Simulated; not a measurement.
Debugging an atomisation energy of C2H3ClGe, SMILES [Cl][GeH]1[CH]=[CH]1 (the Python package of the program (0.2.0)).

`tae.py`
```python
# -*- coding: utf-8 -*-
"""Atomisation energy of C2H3ClGe at the given geometry."""

from collections import Counter

import dft as az
from ase import Atoms


def single_point(molecule, charge=0, unpaired=0):
    calc = (
        molecule
        .basis(gaussian="def2-TZVP")  # the orbital basis, by name
        .functional("b3lyp")
    )
    if charge:
        calc = calc.charge(charge)
    if unpaired:
        calc = calc.spin("collinear", total=unpaired)
    return calc.run(threads=1, pin="off").report["free_energy_ev"]

atoms = Atoms(["Cl", "Ge", "C", "C", "H", "H", "H"], positions=[
    (-1.7352, -1.8894, -0.2516),
    (-0.5906, -0.0955, -0.6963),
    (0.1744, 0.4494, 0.8305),
    (1.2015, -0.1516, -0.1074),
    (-1.2313, 1.169, -1.3254),
    (0.0711, 0.9197, 1.8173),
    (2.1713, -0.4695, -0.3129),
])
system = az.Crystal.molecule_from_ase(atoms)

# unpaired electrons of the ground-state atoms
unpaired = {"Cl": 1, "Ge": 2, "C": 2, "H": 1}
counts = Counter(site.symbol for site in system.cartesian_sites)
atom_energy = {s: single_point(az.Crystal.molecule().atom(s, (0, 0, 0)), 0, unpaired[s]) for s in counts}
whole = single_point(system, 0, 0)
for s, e in atom_energy.items():
    print(f"{s:2s} x{counts[s]}  {e:14.5f} eV")
print(f"C2H3ClGe: {whole:.5f} eV")
split = sum(counts[s] * e for s, e in atom_energy.items()) - whole
print(f"atomisation energy (no zero-point term): {split:.3f} eV, {split / sum(counts.values()):.3f} eV an atom")
```

```console
$ python tae.py
Traceback (most recent call last):
  File "tae.py", line 36, in <module>
    atom_energy = {s: single_point(az.Crystal.molecule().atom(s, (0, 0, 0)), 0, unpaired[s]) for s in counts}
                      ~~~~~~~~~~~~^^^^^^^^^^^^^^^^^^^^^^^^^^^^^^^^^^^^^^^^^^^^^^^^^^^^^^^^^^
  File "tae.py", line 13, in single_point
    .basis(gaussian="def2-TZVP")  # the orbital basis, by name
     ^^^^^
AttributeError: 'Crystal' object has no attribute 'basis'
$ echo $?
1
```

Find the fault and give the corrected script.

The fault: settings are called on the crystal, without .calculation(). The change:

```diff
--- before
+++ after
@@ -11,3 +11,3 @@
     calc = (
-        molecule
+        molecule.calculation()
         .basis(gaussian="def2-TZVP")  # the orbital basis, by name
```

With that change:

```console
$ python tae.py
Cl x1    -12521.78118 eV
Ge x1    -56517.10064 eV
C  x2     -1030.20887 eV
H  x3       -13.66431 eV
C2H3ClGe: -71163.83033 eV
atomisation energy (no zero-point term): 23.538 eV, 3.363 eV an atom
```

Total energies depend on the basis set; only differences at equal settings carry meaning. The geometry is a force-field or estimated start, not a minimum of this method, and the basis set is short of its limit. All parts are taken at fixed geometry, without zero-point energy. b3lyp holds the VWN-RPA fit, as in Gaussian; the form of ORCA and Turbomole is b3lyp5. Run time: 8.1 s on 1 thread of Arm Neoverse V2, on a shared host, peak memory 0.45 GiB.
